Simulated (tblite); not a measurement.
# CH3O2S (SMILES C[S](=O)=O): GFN1-xTB

Aim: the electronic atomisation energy of CH3O2S at GFN1-xTB, from 5 runs. 

The results are computed with tblite 0.8.0.

18 further runs of the same task are left out: 18 set aside as unsound or not needed.

**1. The structure to begin with**

CH3O2S: 7 atoms, total charge 0, spin state doublet. As SMILES, `C[S](=O)=O`. Geometry: relaxed at PBE0-D4/def2-TZVP.

Bond lengths: C1–S2 1.798 Å, S2–O3 1.450 Å, S2–O4 1.450 Å, C1–H5 1.088 Å, C1–H6 1.088 Å, C1–H7 1.091 Å. Angles: C1–S2–O3 107.2°, C1–S2–O4 107.2°, O3–S2–O4 121.5°, S2–C1–H5 108.0°, S2–C1–H6 108.0°, S2–C1–H7 106.3°, H5–C1–H6 112.1°, H5–C1–H7 111.1°, H6–C1–H7 111.1°.

**2. Energy and forces at GFN1-xTB**

Input file input.xyz:

```xyz
7

C     -0.532300     0.464500    -0.284100
S      0.474000    -0.693500     0.653300
O      0.598200    -1.897300    -0.145500
O      1.640800     0.031500     1.117700
H     -1.455100    -0.039900    -0.562200
H     -0.715000     1.335200     0.342000
H      0.050700     0.731400    -1.166900
```

Input file script.py:

```python
import json
import numpy as np
from ase.io import read
from tblite.ase import TBLite
from ase.units import Hartree
from ase.units import Debye

system = read("input.xyz")
start = system.get_positions()

system.calc = TBLite(
    method="GFN1-xTB",
    charge=0,
    multiplicity=2,
    accuracy=0.1,
    spin_polarization=1.0,
    verbosity=0,
)
print(f"Energy: {system.get_potential_energy() / Hartree:.6f} Eh")
print(f"Dipole: {np.linalg.norm(system.get_dipole_moment()) / Debye:.4f} D")
print("Charges:", np.round(system.get_charges(), 4))
print("Forces (eV/angstrom):")
for a, F in zip(system, system.get_forces()):
    print(f"{a.symbol:<2} {F[0]:11.6f} {F[1]:11.6f} {F[2]:11.6f}")
json.dump(dict(energy=system.get_potential_energy(), forces=system.get_forces().tolist(), dipole=system.get_dipole_moment().tolist(), charges=system.get_charges().tolist(),
               symbols=system.get_chemical_symbols(), start=start.tolist(), final=system.positions.tolist()), open("results.json", "w"))
```

Started as:

```bash
$ python script.py
```

What it wrote:

```text
Energy: -16.704697 Eh
Dipole: 4.6136 D
Charges: [ 0.003   0.4623 -0.3496 -0.3496  0.071   0.0709  0.0921]
Forces (eV/angstrom):
C    -0.164831    0.355052   -0.400952
S    -0.597323   -0.114752    0.670718
O     0.248954   -0.219242   -0.311954
O     0.429156    0.115691   -0.092178
H     0.120487    0.033583    0.074607
H     0.028671   -0.139637   -0.039354
H    -0.065116   -0.030695    0.099114
```

Wall time 1.2 s (1 thread of Intel Xeon at 2.70GHz, shared host).

**3. The C atom: a single-point energy at GFN1-xTB**

Input file input.xyz:

```xyz
1
start geometry
C      0.000000     0.000000     0.000000
```

Input file job.py:

```python
"""GFN1-xTB single point"""
import json
import numpy as np
from tblite.interface import Calculator
from tblite.interface import symbols_to_numbers

symbols = list(map(str, np.loadtxt("input.xyz", skiprows=2, usecols=0, dtype=str, ndmin=1)))
numbers = np.array(symbols_to_numbers(symbols))
positions = np.loadtxt("input.xyz", skiprows=2, usecols=(1, 2, 3), ndmin=2) / 0.52917721

tb = Calculator("GFN1-xTB", numbers, positions, charge=0, uhf=2)
tb.set("accuracy", 0.1)
tb.add("spin-polarization", 1.0)
sp = tb.singlepoint()

print(f"total energy: {sp.get('energy'):.8f} Eh")
eps = np.atleast_2d(sp.get("orbital-energies")) * 27.211386
occ = np.atleast_2d(sp.get("orbital-occupations"))
filled = occ.sum(axis=0) if eps.shape[0] == 1 else occ[0]
homo = np.nonzero(filled > 0.5)[0].max()
print(f"HOMO {eps[0, homo]:.4f} eV")
if homo + 1 < eps.shape[1]:
    print(f"LUMO {eps[0, homo + 1]:.4f} eV, gap {eps[0, homo + 1] - eps[0, homo]:.4f} eV")
mu = sp.get("dipole") * 2.541746
print(f"Dipole moment: {np.linalg.norm(mu):.4f} D, components " + " ".join(f"{c:.4f}" for c in mu))
q = sp.get("charges")
print("Charges:", " ".join(f"{s}{i + 1}={c:+.4f}" for i, (s, c) in enumerate(zip(symbols, q))))
out = {k: np.asarray(sp.get(k)).tolist() for k in ("energy", "gradient", "charges", "dipole", "orbital-energies", "orbital-occupations")}
out.update(symbols=symbols, positions=(positions * 0.529177210903).tolist())
json.dump(out, open("results.json", "w"))
```

Run the same way, it converges to -1.78467 Eh (log not shown).

**4. The H atom: the energy at GFN1-xTB**

Input file xtb_job.py:

```python
import json
import numpy as np
from tblite.interface import Calculator
from tblite.interface import symbols_to_numbers

geometry = """
H      0.000000     0.000000     0.000000
"""
lines = [l.split() for l in geometry.strip().splitlines()]
symbols = [l[0] for l in lines]
numbers = np.array(symbols_to_numbers(symbols))
positions = np.array([l[1:4] for l in lines], float) / 0.52917721

calc = Calculator("GFN1-xTB", numbers, positions, charge=0, uhf=1)
calc.set("accuracy", 0.1)
calc.add("spin-polarization", 1.0)
result = calc.singlepoint()

print(f"Energy: {result.get('energy'):.8f} Eh")
eps = np.atleast_2d(result.get("orbital-energies")) * 27.211386
occ = np.atleast_2d(result.get("orbital-occupations"))
filled = occ.sum(axis=0) if eps.shape[0] == 1 else occ[0]
homo = np.nonzero(filled > 0.5)[0].max()
print("  MO   occupation   energy/eV")
for i in range(max(0, homo - 4), min(eps.shape[1], homo + 5)):
    print(f"{i + 1:4d} {filled[i]:10.4f} {eps[0, i]:12.4f}")
mu = result.get("dipole") * 2.541746
print(f"dipole: {np.linalg.norm(mu):.4f} D, components " + " ".join(f"{c:.4f}" for c in mu))
q = result.get("charges")
print("Charges:", " ".join(f"{s}{i + 1}={c:+.4f}" for i, (s, c) in enumerate(zip(symbols, q))))
out = {k: np.asarray(result.get(k)).tolist() for k in ("energy", "gradient", "charges", "dipole", "orbital-energies", "orbital-occupations")}
out.update(symbols=symbols, positions=(positions * 0.529177210903).tolist())
json.dump(out, open("results.json", "w"))
```

Run the same way, it converges to -0.43724 Eh (log not shown).

**5. The O atom: a single-point energy at GFN1-xTB**

Input file geom.xyz:

```xyz
1

O      0.000000     0.000000     0.000000
```

Edit job.py of step 3 so:

```diff
@@ -1,2 +1 @@
-"""GFN1-xTB single point"""
 import json
@@ -6,7 +5,8 @@
 
-symbols = list(map(str, np.loadtxt("input.xyz", skiprows=2, usecols=0, dtype=str, ndmin=1)))
+symbols = list(map(str, np.loadtxt("geom.xyz", skiprows=2, usecols=0, dtype=str, ndmin=1)))
 numbers = np.array(symbols_to_numbers(symbols))
-positions = np.loadtxt("input.xyz", skiprows=2, usecols=(1, 2, 3), ndmin=2) / 0.52917721
+positions = np.loadtxt("geom.xyz", skiprows=2, usecols=(1, 2, 3), ndmin=2) / 0.529177210903
 
 tb = Calculator("GFN1-xTB", numbers, positions, charge=0, uhf=2)
+tb.set("verbosity", 0)
 tb.set("accuracy", 0.1)
@@ -15,3 +15,3 @@
 
-print(f"total energy: {sp.get('energy'):.8f} Eh")
+print(f"Total energy: {sp.get('energy') * 2625.4996:.8f} kJ/mol")
 eps = np.atleast_2d(sp.get("orbital-energies")) * 27.211386
@@ -24,3 +24,3 @@
 mu = sp.get("dipole") * 2.541746
-print(f"Dipole moment: {np.linalg.norm(mu):.4f} D, components " + " ".join(f"{c:.4f}" for c in mu))
+print(f"|mu|: {np.linalg.norm(mu):.4f} D, components " + " ".join(f"{c:.4f}" for c in mu))
 q = sp.get("charges")
```

Run the same way, it converges to -4.40654 Eh (log not shown).

**6. The S atom: a single-point energy at GFN1-xTB**

Input file job.py:

```python
import json
import numpy as np
from ase import Atom, Atoms
from tblite.ase import TBLite
from ase.units import Hartree
from ase.units import Debye

mol = Atoms([
    Atom("S", (0.000000, 0.000000, 0.000000)),
])
start = mol.get_positions()

mol.calc = TBLite(
    method="GFN1-xTB",
    charge=0,
    multiplicity=3,
    accuracy=0.1,
    spin_polarization=1.0,
)
print(f"Energy: {mol.get_potential_energy() / Hartree:.6f} Eh")
print(f"Dipole: {np.linalg.norm(mol.get_dipole_moment()) / Debye:.4f} D")
print("Charges:", np.round(mol.get_charges(), 4))
json.dump(dict(energy=mol.get_potential_energy(), forces=mol.get_forces().tolist(), dipole=mol.get_dipole_moment().tolist(), charges=mol.get_charges().tolist(),
               symbols=mol.get_chemical_symbols(), start=start.tolist(), final=mol.positions.tolist()), open("results.json", "w"))
```

Run the same way, it converges to -3.56511 Eh (log not shown).

**7. Outcome**

Level: GFN1-xTB.

| quantity | value |
| --- | --- |
| molecule: total energy | -16.70470 Eh |
| molecule: dipole moment | 4.61 D |
| molecule: largest force on an atom | 0.905 eV/Å |
| C atom: total energy | -1.78467 Eh |
| C atom: dipole moment | 0.00 D |
| C atom: HOMO energy (as the program lists it) | -11.29 eV |
| C atom: largest force on an atom | 0.000 eV/Å |
| H atom: total energy | -0.43724 Eh |
| H atom: dipole moment | 0.00 D |
| H atom: HOMO energy (as the program lists it) | -12.87 eV |
| H atom: largest force on an atom | 0.000 eV/Å |
| O atom: total energy | -4.40654 Eh |
| O atom: dipole moment | 0.00 D |
| O atom: HOMO energy (as the program lists it) | -19.40 eV |
| O atom: largest force on an atom | 0.000 eV/Å |
| S atom: total energy | -3.56511 Eh |
| S atom: dipole moment | 0.00 D |
| S atom: largest force on an atom | 0.000 eV/Å |
| electronic atomisation energy | 33.473 eV |

Taking the molecule apart into free atoms costs 33.47 eV (772 kcal/mol), before zero-point energy and without spin-orbit coupling. The largest force (molecule) is 0.91 eV/Å: the shape isn't a stationary point for this species at this level. Tight-binding and semi-empirical models aren't fitted to free atoms, so this value can be far from the true one. Mulliken charges (molecule) run from -0.35 on O4 to +0.46 on S2.
